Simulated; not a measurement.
# Ga3P2N: one candidate of a structure search, part 2 of 2

The task: take a trial cell of Ga3P2N to zero force and stress.

DFT PBE, scalar-relativistic, plane waves, PAW. The steps go on from the part before.

## 5. Final relaxation

The end of the coarse run is made exact in the group found at a tolerance of 0.06 Å and reduced to its primitive cell.

Input file input.yaml:

```yaml
crystal:
  lattice:
    - [6.328312189, 0.0, 0.0]
    - [-3.1641560945, 5.4804791188, 0.0]
    - [0.0, 0.0, 3.4949062282]
  atoms:
    - { symbol: Ga, position: [0.0, 0.5, 0.0] }
    - { symbol: Ga, position: [0.5, 0.0, 0.0] }
    - { symbol: Ga, position: [0.5, 0.5, 0.0] }
    - { symbol: P, position: [0.3333333333, 0.6666666667, 0.5] }
    - { symbol: P, position: [0.6666666667, 0.3333333333, 0.5] }
    - { symbol: "N", position: [0.0, 0.0, 0.5], spin: 2.53 }
basis:
  ecutwfc: 420
kpoints:
  mp_grid: { grid: [6, 6, 10] }
hamiltonian:
  xc: pbe
scf:
  occupations: { method: gaussian, width: 0.1 }
output:
  forces: true
  stress: true
  eigenvalues: true
  populations: true
  write_density: true
  write_potential: true
  elf: true
  volumetric_format: npy
magnetization:
  spin_polarized: true
relax:
  adjacent_minimum: "off"
  f_tol: 0.01
  max_steps: 80
  cell: { stress_tol: 0.05 }
```

On the command line:

```bash
> dft run input.yaml --threads 1 --pin off --max-ram 2560MiB --backend cpu --events-out ev --progress --plain --runs-dir out
```

The log of the run, shortened:

```text
Warning: RAYON_NUM_THREADS=1 ignored (pool sized by the plan → 1); use --threads N
[...]
Pseudopotentials: kind: paw
Pseudopotential: Ga, paw, valence charge 13, recommended cutoff 420 eV (normal), Ga.paw
Pseudopotential: P, paw, valence charge 5, recommended cutoff 420 eV (normal), P.paw
Pseudopotential: N, paw, valence charge 5, recommended cutoff 420 eV (normal), N.paw
Functional definition: PBE
[...]
Crystal: 6 atoms, lattice volume = 121.211 Å³
Basis set: ecut = 420 eV, 2375 PW (Γ), exchange–correlation on 90×90×48 points (8 copies of the dense FFT grid, shifted against one another)
Bands: 35, of which v1, the nominal top of the filled ones, is band 27 counted from 1 (26 counted from 0)
Symmetry: 24 space group operations
Space group: P6/mmm (ITA 191), of the structure as read, at distance tolerance 4.9e-5 Å
[...]
  cell:  # Å, volume = 121.6985 Å³
    - [6.355409595359674, -1.6418109153246594e-34, -2.5653295551947803e-36]
    - [-3.177704797679837, 5.503946161036857, 1.9055789288619102e-35]
    - [-1.4167420904710192e-36, 1.1333936723768153e-35, 3.479104479416148]
  atoms:
    - { symbol: Ga, position: [-2.209233228206148e-72, 0.5, 3.3409558876152446e-52] }
    - { symbol: Ga, position: [0.5, -2.9284695471680554e-36, -4.176194859519056e-53] }
    - { symbol: Ga, position: [0.5, 0.5, 0.0] }
    - { symbol: P, position: [0.3333333333333333, 0.6666666666666667, 0.5000000000000001] }
    - { symbol: P, position: [0.6666666666666667, 0.3333333333333333, 0.5000000000000001] }
    - { symbol: N, position: [-5.661718173414618e-35, -1.4642347735840274e-35, 0.5000000000000001] }
--- Löwdin populations: 6 sites ---
  site symbol       q [e]    m [muB]
     0     Ga     12.8707    -0.1056
     1     Ga     12.8707    -0.1056
     2     Ga     12.8707    -0.1056
     3      P      4.9475     0.0279
     4      P      4.9475     0.0279
     5      N      5.2729     2.4075
  spilling = 0.004071 (of n_electrons = 54.000000)
```

It took 3.3 min on 1 thread of Intel Xeon at 2.50GHz (Skylake/Cascade Lake), shared host; peak memory 0.61 GiB.

The steps of the relaxation:

```csv
step,energy from step 1 (eV/cell),largest force component (eV/Å),pressure (GPa),volume (Å³)
1,0.0000,0.0000,0.09,121.21
2,-0.0010,0.0000,0.04,121.86
3,-0.0018,0.0000,0.02,121.70
4,-0.0021,0.0000,0.03,121.70
```

Step 1 is the start. Step 4 repeats the geometry before it on a plane-wave basis chosen anew for that cell, so its energy need not be comparable with the rows above.

|  | before | after | change |
| --- | --- | --- | --- |
| a (Å) | 6.328 | 6.355 | +0.4 % |
| b (Å) | 6.328 | 6.355 | +0.4 % |
| c (Å) | 3.495 | 3.479 | -0.5 % |
| volume (Å³/atom) | 20.20 | 20.28 | +0.4 % |
| shortest distance (Å) | 2.528 | 2.528 | 0.0 % |
| space group (0.01 Å) | P6/mmm | P6/mmm | same |

Forces and stress were held to the start's 24 operations: a distortion of lower symmetry was not tested.

By site:

| atom | moment in the atom's sphere (μB) | Löwdin electrons |
| --- | --- | --- |
| Ga1 | -0.02 | 12.87 |
| Ga2 | -0.02 | 12.87 |
| Ga3 | -0.02 | 12.87 |
| P4 | 0.02 | 4.95 |
| P5 | 0.02 | 4.95 |
| N6 | 2.29 | 5.27 |

The Löwdin counts miss 0.22 of the 54 electrons, which the atomic orbitals do not span, so they are no charges.

Density in a lattice plane of the grid's cell (edges 6.36 and 6.36 Å, at 0.500 of the third edge), which holds P and N.

Values in e/Å³, 12 rows by 12 columns:
```
1.87 0.41 0.06 0.04 0.10 0.19 0.19 0.10 0.04 0.06 0.37 1.77
0.21 0.06 0.05 0.14 0.37 0.53 0.36 0.13 0.05 0.06 0.20 0.37
0.04 0.04 0.14 0.48 0.60 0.60 0.48 0.14 0.04 0.04 0.06 0.06
0.05 0.10 0.37 0.60 0.06 0.57 0.36 0.10 0.05 0.04 0.05 0.04
0.09 0.19 0.53 0.60 0.57 0.54 0.19 0.09 0.10 0.14 0.13 0.10
0.14 0.19 0.36 0.48 0.36 0.19 0.14 0.19 0.36 0.48 0.36 0.19
0.09 0.10 0.13 0.14 0.10 0.09 0.19 0.54 0.57 0.60 0.53 0.19
0.05 0.04 0.05 0.04 0.05 0.10 0.36 0.57 0.06 0.60 0.37 0.10
0.04 0.06 0.06 0.04 0.04 0.14 0.48 0.60 0.60 0.48 0.14 0.04
0.21 0.37 0.20 0.06 0.05 0.13 0.36 0.53 0.37 0.14 0.05 0.06
1.87 1.77 0.37 0.06 0.04 0.10 0.19 0.19 0.10 0.04 0.06 0.41
3.55 1.87 0.21 0.04 0.05 0.09 0.14 0.09 0.05 0.04 0.21 1.87
```
Columns run along the first of these edges and rows up along the second, over one cell in 12 and 12 even steps from the bottom left corner. Atoms in the plane (fractional): P at (0.33, 0.67), P at (0.67, 0.33), N at (1.00, 1.00).

ELF in the same plane.

Ten even steps from ' ' (0.01) to '@' (0.86):
```
**@@@@%%==      ....::::::::..        ==%%@@@@**
@@@@##==      ::--++++**++==--..    ..++%%@@@@@@
%%**::    ..--**##%%%%%%%%**==::    ..++%%@@@@@@
--..    ..==##%%@@@@@@@@%%##++::      ::++****++
      ..++##%%%%++--++%%@@##++..        ......  
    ..==##%%##::    --%%%%##--..                
  ..--**%%%%--      **@@%%++::        ....      
  ..==##@@%%==..::##@@%%++::......::--==----::..
..::==##@@@@####%%@@%%++::....--++**####**++--..
..::==##%%%%@@%%%%##==::..::==##%%%%@@%%%%##==::
....--++**####**++--....::++%%@@%%####@@@@##==::
  ..::----==--::......::++%%@@##::..==%%@@##==..
        ....        ::++%%@@**      --%%%%**--..
                  ..--##%%%%--    ::##%%##==..  
    ......        ..++##@@%%++--++%%%%##++..    
--++****++::      ::++##%%@@@@@@@@%%##==..    ..
%%@@@@@@%%++..    ::==**%%%%%%%%##**--..    ::**
@@@@@@@@%%++..    ..--==++**++++--::      ==##@@
****@@@@%%==        ..::::::::....      ==%%@@@@
  ++@@@@##::        ..........        ::##@@@@++
```
Columns run along the first of these edges and rows up along the second, over one cell in 24 and 20 even steps from the bottom left corner. Atoms in the plane (fractional): P at (0.33, 0.67), P at (0.67, 0.33), N at (1.00, 1.00).

Both are smooth fields of the valence electrons: close to the nuclei they are not physical.

Spin density (up less down) in a lattice plane of the grid's cell (edges 6.36 and 6.36 Å, at 0.500 of the third edge), which holds P and N.

Values in e/Å³, 12 rows by 12 columns:
```
0.93 0.19 0.02 0.00 0.00 0.00 0.00 0.00 0.00 0.02 0.17 0.88
0.10 0.02 0.00 0.00 0.00 0.01 0.00 0.00 0.00 0.02 0.09 0.17
0.01 0.00 0.00 0.00 0.01 0.01 0.00 0.00 0.00 0.01 0.02 0.02
0.00 0.00 0.00 0.01 0.00 0.01 0.00 0.00 0.00 0.00 0.00 0.00
0.00 0.00 0.01 0.01 0.01 0.01 0.00 0.00 0.00 0.00 0.00 0.00
0.00 0.00 0.00 0.00 0.00 0.00 0.00 0.00 0.00 0.00 0.00 0.00
0.00 0.00 0.00 0.00 0.00 0.00 0.00 0.01 0.01 0.01 0.01 0.00
0.00 0.00 0.00 0.00 0.00 0.00 0.00 0.01 0.00 0.01 0.00 0.00
0.01 0.02 0.02 0.01 0.00 0.00 0.00 0.01 0.01 0.00 0.00 0.00
0.10 0.17 0.09 0.02 0.00 0.00 0.00 0.01 0.00 0.00 0.00 0.02
0.93 0.88 0.17 0.02 0.00 0.00 0.00 0.00 0.00 0.00 0.02 0.19
1.51 0.93 0.10 0.01 0.00 0.00 0.00 0.00 0.00 0.01 0.10 0.93
```
Columns run along the first of these edges and rows up along the second, over one cell in 12 and 12 even steps from the bottom left corner. Atoms in the plane (fractional): P at (0.33, 0.67), P at (0.67, 0.33), N at (1.00, 1.00).

Outside the cores ELF peaks at 0.87 in the shell around N, 0.7 Å from N; 0.85 on the P–Ga line, 0.9 Å from P.

## 6. Summary of results

This closing draws on all 2 parts. Changes of volume or cell count from the first structure of part 1.

```
                                                                       quantity                                                                       value
                                         symmetry at the end (tolerance 0.05 Å)                                                space group P6/mmm (No. 191)
                                                              conventional cell  a = 6.355 Å, b = 6.355 Å, c = 3.479 Å, α = 90.00°, β = 90.00°, γ = 120.00°
                                                                         volume                                                               20.28 Å³/atom
energy over the elements (uncorrected; H, N, O, F and Cl as molecules), black P                                                               +0.93 eV/atom
                                                                gap on the mesh                                                                none (metal)
                                                                   total moment                                                                2.13 μB/cell
```

In words: The space group P6/mmm (No. 191) is kept, and the volume per atom grows by 18.1 % from the first guess. The formation energy is positive, so the separate elements lie lower. No finished test with a distortion of lower symmetry is shown, so the end may be a saddle point. Other magnetic orders were not searched.
